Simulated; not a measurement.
# A Mg vacancy in spinel MgGa2O4, 55 atoms, charge −2

Aim: the barrier for an atom's jump, from a relaxed start and a climbing-image band; single points by other levels frame it (PBEsol and HSE06).

All numbers are computed with an electronic-structure code (PAW, plane waves).

### 1 The system as built

55 atoms (16 Ga, 32 O, 7 Mg); a = 8.360 Å, b = 8.360 Å, c = 8.360 Å, α = 90.00°, β = 90.00°, γ = 90.00°. All atoms were shaken off their sites by about 0.02 Å along each axis. Defect site 1: (0.875, 0.375, 0.375).

Plan of the steps: (2) PBEsol relaxation at the single k point (¼, ¼, ¼), on 1 × NVIDIA GB200 with 8 threads of Arm Neoverse-V2; (3) HSE06 single point at the single k point (¼, ¼, ¼), on 1 × NVIDIA GB200 with 8 threads of Arm Neoverse-V2; (4) PBEsol band at the single k point (¼, ¼, ¼), on 1 × NVIDIA GB200 with 8 threads of Arm Neoverse-V2; (5) HSE06 single point at the single k point (¼, ¼, ¼), on 1 × NVIDIA GB200 with 8 threads of Arm Neoverse-V2.

### 2 Relaxing the atoms with PBEsol

The input, in.yaml:

```yaml
crystal:
  lattice:
    - [8.359967, 0.000000, 0.000000]
    - [0.000000, 8.359967, 0.000000]
    - [0.000000, 0.000000, 8.359967]
  atoms:
    - { symbol: Ga, position: [0.503952, 0.999196, 0.002207] }
    - { symbol: Ga, position: [0.751404, 0.248632, 0.002389] }
    - { symbol: Ga, position: [0.752875, 0.001764, 0.249554] }
    - { symbol: Ga, position: [0.994668, 0.496484, 0.000458] }
    - { symbol: Ga, position: [0.250791, 0.751272, 0.998489] }
    - { symbol: Ga, position: [0.001792, 0.998853, 0.500079] }
    - { symbol: Ga, position: [0.494847, 0.499849, 0.499598] }
    - { symbol: Ga, position: [0.250018, 0.246045, 0.498823] }
    - { symbol: Ga, position: [0.252383, 0.497047, 0.249845] }
    - { symbol: Ga, position: [0.499779, 0.247544, 0.250811] }
    - { symbol: Ga, position: [0.746899, 0.754990, 0.499747] }
    - { symbol: Ga, position: [0.248974, 0.999814, 0.750584] }
    - { symbol: Ga, position: [0.752489, 0.503371, 0.751970] }
    - { symbol: Ga, position: [0.999838, 0.747520, 0.251101] }
    - { symbol: Ga, position: [0.000744, 0.249918, 0.748334] }
    - { symbol: Ga, position: [0.496365, 0.749677, 0.748032] }
    - { symbol: O, position: [0.512192, 0.012843, 0.240525] }
    - { symbol: O, position: [0.738333, 0.237472, 0.239559] }
    - { symbol: O, position: [0.510451, 0.238968, 0.012394] }
    - { symbol: O, position: [0.733070, 0.008826, 0.012044] }
    - { symbol: O, position: [0.011245, 0.510323, 0.237801] }
    - { symbol: O, position: [0.239807, 0.740591, 0.233821] }
    - { symbol: O, position: [0.011061, 0.739987, 0.012656] }
    - { symbol: O, position: [0.236898, 0.511407, 0.013538] }
    - { symbol: O, position: [0.008292, 0.007848, 0.744238] }
    - { symbol: O, position: [0.240383, 0.236642, 0.736418] }
    - { symbol: O, position: [0.011349, 0.236487, 0.510831] }
    - { symbol: O, position: [0.242171, 0.007687, 0.513832] }
    - { symbol: O, position: [0.263476, 0.261279, 0.263693] }
    - { symbol: O, position: [0.486981, 0.491075, 0.259207] }
    - { symbol: O, position: [0.490348, 0.257084, 0.489805] }
    - { symbol: O, position: [0.262212, 0.486593, 0.489620] }
    - { symbol: O, position: [0.508163, 0.513455, 0.740006] }
    - { symbol: O, position: [0.736543, 0.740315, 0.735411] }
    - { symbol: O, position: [0.506914, 0.742050, 0.513738] }
    - { symbol: O, position: [0.740907, 0.516879, 0.509467] }
    - { symbol: O, position: [0.759701, 0.762805, 0.261218] }
    - { symbol: O, position: [0.990562, 0.993723, 0.259422] }
    - { symbol: O, position: [0.990290, 0.758858, 0.488095] }
    - { symbol: O, position: [0.761219, 0.989471, 0.486011] }
    - { symbol: O, position: [0.758580, 0.265442, 0.758776] }
    - { symbol: O, position: [0.991455, 0.485709, 0.760385] }
    - { symbol: O, position: [0.988866, 0.264393, 0.987395] }
    - { symbol: O, position: [0.760259, 0.489697, 0.990304] }
    - { symbol: O, position: [0.259554, 0.761966, 0.761977] }
    - { symbol: O, position: [0.488879, 0.993127, 0.764454] }
    - { symbol: O, position: [0.489745, 0.761784, 0.991177] }
    - { symbol: O, position: [0.259125, 0.985131, 0.987015] }
    - { symbol: Mg, position: [0.377091, 0.875399, 0.375220] }
    - { symbol: Mg, position: [0.373014, 0.378101, 0.873706] }
    - { symbol: Mg, position: [0.123721, 0.122828, 0.130149] }
    - { symbol: Mg, position: [0.879003, 0.875244, 0.870758] }
    - { symbol: Mg, position: [0.628130, 0.627492, 0.124449] }
    - { symbol: Mg, position: [0.624910, 0.123251, 0.624531] }
    - { symbol: Mg, position: [0.127186, 0.626723, 0.626499] }
  symmetry: { detect: false }
kpoints:
  mp_grid: { grid: [1, 1, 1], shift: [0.25, 0.25, 0.25] }
hamiltonian:
  xc: pbesol
total_charge: -2
scf:
  occupations: { method: fermi_dirac, width: 0.01 }
relax:
  f_tol: 0.03
  max_steps: 80
  escape_saddle: false
  adjacent_minimum: "off"
output:
  forces: true
  eigenvalues: true
  populations: true
  charged_corrections: { epsilon: 9.5 }
```

On the command line:

```sh
$ dft run in.yaml --threads 8 --pin off --max-ram 118750MiB --runs-dir r --events-out ev --progress --plain --backend cuda --devices 0, --max-vram 170GiB
```

The log of this run was not kept. Its report gave:

| item | value |
| --- | --- |
| plane waves | 11459 |
| k points | 1 |
| bands | 291 |
| electrons | 472 |
| SCF iterations of the last step | 6 |
| free energy (eV) | -91240.3421 |
| E at zero smearing (eV) | -91240.3421 |
| Fermi energy (eV) | 9.525 |
| largest force (eV/Å) | 0.006 on atom 46 |
| monopole term (eV) | 1.029 |

Run time: 3.3 s. Hardware: 1 × NVIDIA GB200 with 8 threads of Arm Neoverse-V2, shared host; peak host memory 1.8 GiB.

The walk:

| accepted step | energy change (eV) | largest force component (eV/Å) | SCF cycles |
| --- | --- | --- | --- |
| 1 | 0.000 | 2.082 | 8 |
| 2 | -0.970 | 0.897 | 6 |
| 3 | -1.248 | 0.045 | 9 |
| 4 | -1.249 | 0.005 | 6 |

Largest shifts, less the median shift:

| atom | shift (Å) | dx | dy | dz |
| --- | --- | --- | --- | --- |
| O36 | 0.097 | -0.070 | 0.002 | 0.067 |
| O21 | 0.086 | 0.050 | 0.056 | -0.041 |
| O18 | 0.085 | -0.048 | -0.042 | -0.055 |
| O27 | 0.082 | 0.049 | -0.034 | 0.056 |
| Ga11 | 0.081 | 0.029 | -0.075 | 0.000 |
| Ga7 | 0.074 | 0.074 | -0.004 | 0.002 |
| O38 | 0.066 | -0.007 | -0.065 | 0.010 |
| Mg55 | 0.066 | -0.042 | -0.039 | -0.033 |

Distances from the vacant site:

| atom | before (Å) | after (Å) | own shift (Å) |
| --- | --- | --- | --- |
| O21 | 1.973 | 2.060 | 0.088 |
| O27 | 1.982 | 2.060 | 0.080 |
| O18 | 1.977 | 2.061 | 0.084 |
| O36 | 1.982 | 2.062 | 0.097 |
| Ga9 | 3.477 | 3.434 | 0.058 |
| Ga2 | 3.448 | 3.434 | 0.023 |
| Ga3 | 3.446 | 3.434 | 0.029 |
| Ga8 | 3.473 | 3.434 | 0.051 |

Spacing of the frontier levels at the single k point (¼, ¼, ¼): 3.98 eV (7.534 to 11.509 eV).

### 3 Single point with HSE06

The input, in.yaml:

```yaml
crystal:
  lattice:
    - [8.359967, 0.000000, 0.000000]
    - [0.000000, 8.359967, 0.000000]
    - [0.000000, 0.000000, 8.359967]
  atoms:
    - { symbol: Ga, position: [0.500096, 0.000281, 0.000332] }
    - { symbol: Ga, position: [0.750366, 0.250584, 0.003947] }
    - { symbol: Ga, position: [0.750389, 0.003908, 0.250626] }
    - { symbol: Ga, position: [0.999479, 0.499670, 0.003873] }
    - { symbol: Ga, position: [0.249787, 0.749951, 0.000280] }
    - { symbol: Ga, position: [0.999505, 0.003858, 0.499691] }
    - { symbol: Ga, position: [0.503620, 0.499697, 0.499717] }
    - { symbol: Ga, position: [0.246057, 0.250560, 0.499693] }
    - { symbol: Ga, position: [0.246051, 0.499641, 0.250586] }
    - { symbol: Ga, position: [0.503691, 0.250583, 0.250631] }
    - { symbol: Ga, position: [0.750360, 0.746269, 0.499644] }
    - { symbol: Ga, position: [0.249802, 0.000285, 0.749995] }
    - { symbol: Ga, position: [0.750317, 0.499639, 0.746310] }
    - { symbol: Ga, position: [0.999473, 0.746302, 0.250525] }
    - { symbol: Ga, position: [0.999412, 0.250539, 0.746289] }
    - { symbol: Ga, position: [0.500117, 0.749985, 0.750004] }
    - { symbol: O, position: [0.508138, 0.008301, 0.237683] }
    - { symbol: O, position: [0.732505, 0.232721, 0.232808] }
    - { symbol: O, position: [0.508099, 0.237604, 0.008417] }
    - { symbol: O, position: [0.737381, 0.008360, 0.008392] }
    - { symbol: O, position: [0.017126, 0.517377, 0.232757] }
    - { symbol: O, position: [0.241594, 0.741791, 0.237565] }
    - { symbol: O, position: [0.012317, 0.741820, 0.008261] }
    - { symbol: O, position: [0.241585, 0.512536, 0.008318] }
    - { symbol: O, position: [0.012325, 0.008280, 0.741836] }
    - { symbol: O, position: [0.241579, 0.237565, 0.741880] }
    - { symbol: O, position: [0.017148, 0.232738, 0.517399] }
    - { symbol: O, position: [0.241652, 0.008318, 0.512595] }
    - { symbol: O, position: [0.263828, 0.260562, 0.260569] }
    - { symbol: O, position: [0.486041, 0.489777, 0.260578] }
    - { symbol: O, position: [0.486040, 0.260588, 0.489786] }
    - { symbol: O, position: [0.263784, 0.489778, 0.489787] }
    - { symbol: O, position: [0.508096, 0.512536, 0.741884] }
    - { symbol: O, position: [0.737351, 0.741803, 0.741833] }
    - { symbol: O, position: [0.508077, 0.741836, 0.512581] }
    - { symbol: O, position: [0.732474, 0.517380, 0.517403] }
    - { symbol: O, position: [0.760438, 0.764008, 0.260527] }
    - { symbol: O, position: [0.989630, 0.986252, 0.260555] }
    - { symbol: O, position: [0.989598, 0.764014, 0.489740] }
    - { symbol: O, position: [0.760389, 0.986244, 0.489749] }
    - { symbol: O, position: [0.760355, 0.260559, 0.763996] }
    - { symbol: O, position: [0.989535, 0.489739, 0.764006] }
    - { symbol: O, position: [0.989552, 0.260531, 0.986233] }
    - { symbol: O, position: [0.760365, 0.489740, 0.986260] }
    - { symbol: O, position: [0.260694, 0.760795, 0.760807] }
    - { symbol: O, position: [0.489403, 0.989562, 0.760819] }
    - { symbol: O, position: [0.489409, 0.760789, 0.989555] }
    - { symbol: O, position: [0.260649, 0.989529, 0.989550] }
    - { symbol: Mg, position: [0.374897, 0.875086, 0.375098] }
    - { symbol: Mg, position: [0.374925, 0.375090, 0.875145] }
    - { symbol: Mg, position: [0.122090, 0.127906, 0.127896] }
    - { symbol: Mg, position: [0.874853, 0.875152, 0.875126] }
    - { symbol: Mg, position: [0.627704, 0.622279, 0.127927] }
    - { symbol: Mg, position: [0.627666, 0.127880, 0.622287] }
    - { symbol: Mg, position: [0.122093, 0.622354, 0.622415] }
  symmetry: { detect: false }
kpoints:
  mp_grid: { grid: [1, 1, 1], shift: [0.25, 0.25, 0.25] }
hamiltonian:
  xc: hse06
total_charge: -2
scf:
  occupations: { method: fermi_dirac, width: 0.01 }
output:
  forces: true
  eigenvalues: true
  populations: true
  charged_corrections: { epsilon: 9.5 }
  eigenstates: { kpoints: [[0.25, 0.25, 0.25]], e_range: [-6.0, 6.0], localisation: true }
```

On the command line:

```sh
$ dft run in.yaml --threads 8 --pin off --max-ram 118750MiB --runs-dir r --events-out ev --progress --plain --backend cuda --devices 0, --max-vram 170GiB
```

From the report of the run (the log itself wasn't saved):

| item | value |
| --- | --- |
| plane waves | 11459 |
| k points | 1 |
| bands | 291 |
| electrons | 472 |
| SCF iterations | 17 |
| outer exchange loops | 2 |
| free energy (eV) | -92174.2414 |
| E at zero smearing (eV) | -92174.2414 |
| Fermi energy (eV) | 9.307 |
| largest force (eV/Å) | 0.378 on atom 21 |
| monopole term (eV) | 1.029 |

It took 9.8 s on 1 × NVIDIA GB200 with 8 threads of Arm Neoverse-V2, shared host; peak host memory 2.6 GiB.

Top filled level 6.392 eV, lowest empty level 12.215 eV: 5.82 eV apart at the single k point (¼, ¼, ¼).

Frontier states and how far they spread:

| level (eV) | spin | filling | atoms sharing it | main element | its share | largest atom |
| --- | --- | --- | --- | --- | --- | --- |
| -0.52 | both | 2.00 | 17.9 | O | 0.92 | O34 (0.14) |
| -0.41 | both | 2.00 | 21.7 | O | 0.92 | – |
| -0.30 | both | 2.00 | 14.1 | O | 0.92 | O18 (0.18) |
| -0.30 | both | 2.00 | 14.1 | O | 0.92 | O18 (0.18) |
| -0.17 | both | 2.00 | 2.7 | O | 0.94 | O18 (0.60) |
| 0.00 | both | 2.00 | 5.2 | O | 0.94 | O27 (0.39) |
| 0.00 | both | 2.00 | 5.2 | O | 0.94 | O36 (0.30) |
| 5.82 | both | 0.00 | 54.5 | O | 0.61 | – |

On these atoms HSE06 leaves forces up to 0.38 eV/Å (on O21), as they were relaxed at another level of theory (and may have been on other k points).

### 4 The band

in.yaml, as its differences from that of step 3:

```diff
@@ -65,3 +65,3 @@
 hamiltonian:
-  xc: hse06
+  xc: pbesol
 total_charge: -2
@@ -69,7 +69,62 @@
   occupations: { method: fermi_dirac, width: 0.01 }
-output:
-  forces: true
-  eigenvalues: true
-  populations: true
-  charged_corrections: { epsilon: 9.5 }
-  eigenstates: { kpoints: [[0.25, 0.25, 0.25]], e_range: [-6.0, 6.0], localisation: true }
+neb:
+  images: 5
+  f_tol: 0.06
+  max_iterations: 90
+  relax_end_points: true
+  final_atoms:
+    - { symbol: Ga, position: [0.500096, 0.000281, 0.000332] }
+    - { symbol: Ga, position: [0.750366, 0.250584, 0.003947] }
+    - { symbol: Ga, position: [0.750389, 0.003908, 0.250626] }
+    - { symbol: Ga, position: [0.999479, 0.499670, 0.003873] }
+    - { symbol: Ga, position: [0.249787, 0.749951, 0.000280] }
+    - { symbol: Ga, position: [0.999505, 0.003858, 0.499691] }
+    - { symbol: Ga, position: [0.503620, 0.499697, 0.499717] }
+    - { symbol: Ga, position: [0.246057, 0.250560, 0.499693] }
+    - { symbol: Ga, position: [0.246051, 0.499641, 0.250586] }
+    - { symbol: Ga, position: [0.503691, 0.250583, 0.250631] }
+    - { symbol: Ga, position: [0.750360, 0.746269, 0.499644] }
+    - { symbol: Ga, position: [0.249802, 0.000285, 0.749995] }
+    - { symbol: Ga, position: [0.750317, 0.499639, 0.746310] }
+    - { symbol: Ga, position: [0.999473, 0.746302, 0.250525] }
+    - { symbol: Ga, position: [0.999412, 0.250539, 0.746289] }
+    - { symbol: Ga, position: [0.500117, 0.749985, 0.750004] }
+    - { symbol: O, position: [0.508138, 0.008301, 0.237683] }
+    - { symbol: O, position: [0.732505, 0.232721, 0.232808] }
+    - { symbol: O, position: [0.508099, 0.237604, 0.008417] }
+    - { symbol: O, position: [0.737381, 0.008360, 0.008392] }
+    - { symbol: O, position: [0.017126, 0.517377, 0.232757] }
+    - { symbol: O, position: [0.241594, 0.741791, 0.237565] }
+    - { symbol: O, position: [0.012317, 0.741820, 0.008261] }
+    - { symbol: O, position: [0.241585, 0.512536, 0.008318] }
+    - { symbol: O, position: [0.012325, 0.008280, 0.741836] }
+    - { symbol: O, position: [0.241579, 0.237565, 0.741880] }
+    - { symbol: O, position: [0.017148, 0.232738, 0.517399] }
+    - { symbol: O, position: [0.241652, 0.008318, 0.512595] }
+    - { symbol: O, position: [0.263828, 0.260562, 0.260569] }
+    - { symbol: O, position: [0.486041, 0.489777, 0.260578] }
+    - { symbol: O, position: [0.486040, 0.260588, 0.489786] }
+    - { symbol: O, position: [0.263784, 0.489778, 0.489787] }
+    - { symbol: O, position: [0.508096, 0.512536, 0.741884] }
+    - { symbol: O, position: [0.737351, 0.741803, 0.741833] }
+    - { symbol: O, position: [0.508077, 0.741836, 0.512581] }
+    - { symbol: O, position: [0.732474, 0.517380, 0.517403] }
+    - { symbol: O, position: [0.760438, 0.764008, 0.260527] }
+    - { symbol: O, position: [0.989630, 0.986252, 0.260555] }
+    - { symbol: O, position: [0.989598, 0.764014, 0.489740] }
+    - { symbol: O, position: [0.760389, 0.986244, 0.489749] }
+    - { symbol: O, position: [0.760355, 0.260559, 0.763996] }
+    - { symbol: O, position: [0.989535, 0.489739, 0.764006] }
+    - { symbol: O, position: [0.989552, 0.260531, 0.986233] }
+    - { symbol: O, position: [0.760365, 0.489740, 0.986260] }
+    - { symbol: O, position: [0.260694, 0.760795, 0.760807] }
+    - { symbol: O, position: [0.489403, 0.989562, 0.760819] }
+    - { symbol: O, position: [0.489409, 0.760789, 0.989555] }
+    - { symbol: O, position: [0.260649, 0.989529, 0.989550] }
+    - { symbol: Mg, position: [0.374897, 0.875086, 0.375098] }
+    - { symbol: Mg, position: [0.374925, 0.375090, 0.875145] }
+    - { symbol: Mg, position: [0.122090, 0.127906, 0.127896] }
+    - { symbol: Mg, position: [0.874853, 0.875152, 0.875126] }
+    - { symbol: Mg, position: [0.627704, 0.622279, 0.127927] }
+    - { symbol: Mg, position: [0.627666, 0.127880, 0.622287] }
+    - { symbol: Mg, position: [-0.125000, 0.375000, 0.375000] }
```

On the command line:

```sh
$ dft run in.yaml --threads 8 --pin off --max-ram 118750MiB --runs-dir r --events-out ev --progress --plain --backend cuda --devices 0, --max-vram 170GiB
```

The log of this run was not kept. Its report gave:

| item | value |
| --- | --- |
| plane waves | 11459 |
| k points | 1 |
| bands | 291 |
| electrons | 472 |
| SCF iterations of the last step | 5 |
| free energy (eV) | -91239.8136 |
| E at zero smearing (eV) | -91239.8136 |
| Fermi energy (eV) | 9.479 |
| largest force (eV/Å) | 0.014 on atom 4 |

Run time: 19 s. Hardware: 1 × NVIDIA GB200 with 8 threads of Arm Neoverse-V2, shared host; peak host memory 2.2 GiB.

The converged band, image by image:

| image | path (Å) | energy (eV) | Mg55: x | y | z (Å) |
| --- | --- | --- | --- | --- | --- |
| 0 | 0.00 | 0.000 | 1.021 | 5.203 | 5.203 |
| 1 | 0.56 | 0.414 | 0.715 | 4.896 | 4.896 |
| 2 | 1.13 | 0.451 | 0.394 | 4.576 | 4.576 |
| 3 | 1.69 | 0.137 | 0.076 | 4.258 | 4.258 |
| 4 | 2.25 | 0.266 | -0.231 | 3.950 | 3.951 |
| 5 | 2.82 | 0.529 | -0.551 | 3.631 | 3.631 |
| 6 | 3.66 | 0.000 | -1.022 | 3.160 | 3.160 |

At the highest image the nearest atoms to Mg55 are O27 at 1.93 Å, O36 at 1.93 Å, O21 at 1.93 Å, O39 at 2.77 Å, O32 at 2.77 Å.

The barrier read from these images is 0.53 eV, at the single k point (¼, ¼, ¼) in a cell of 55 atoms.

(Part 1 of 2 ends here.)
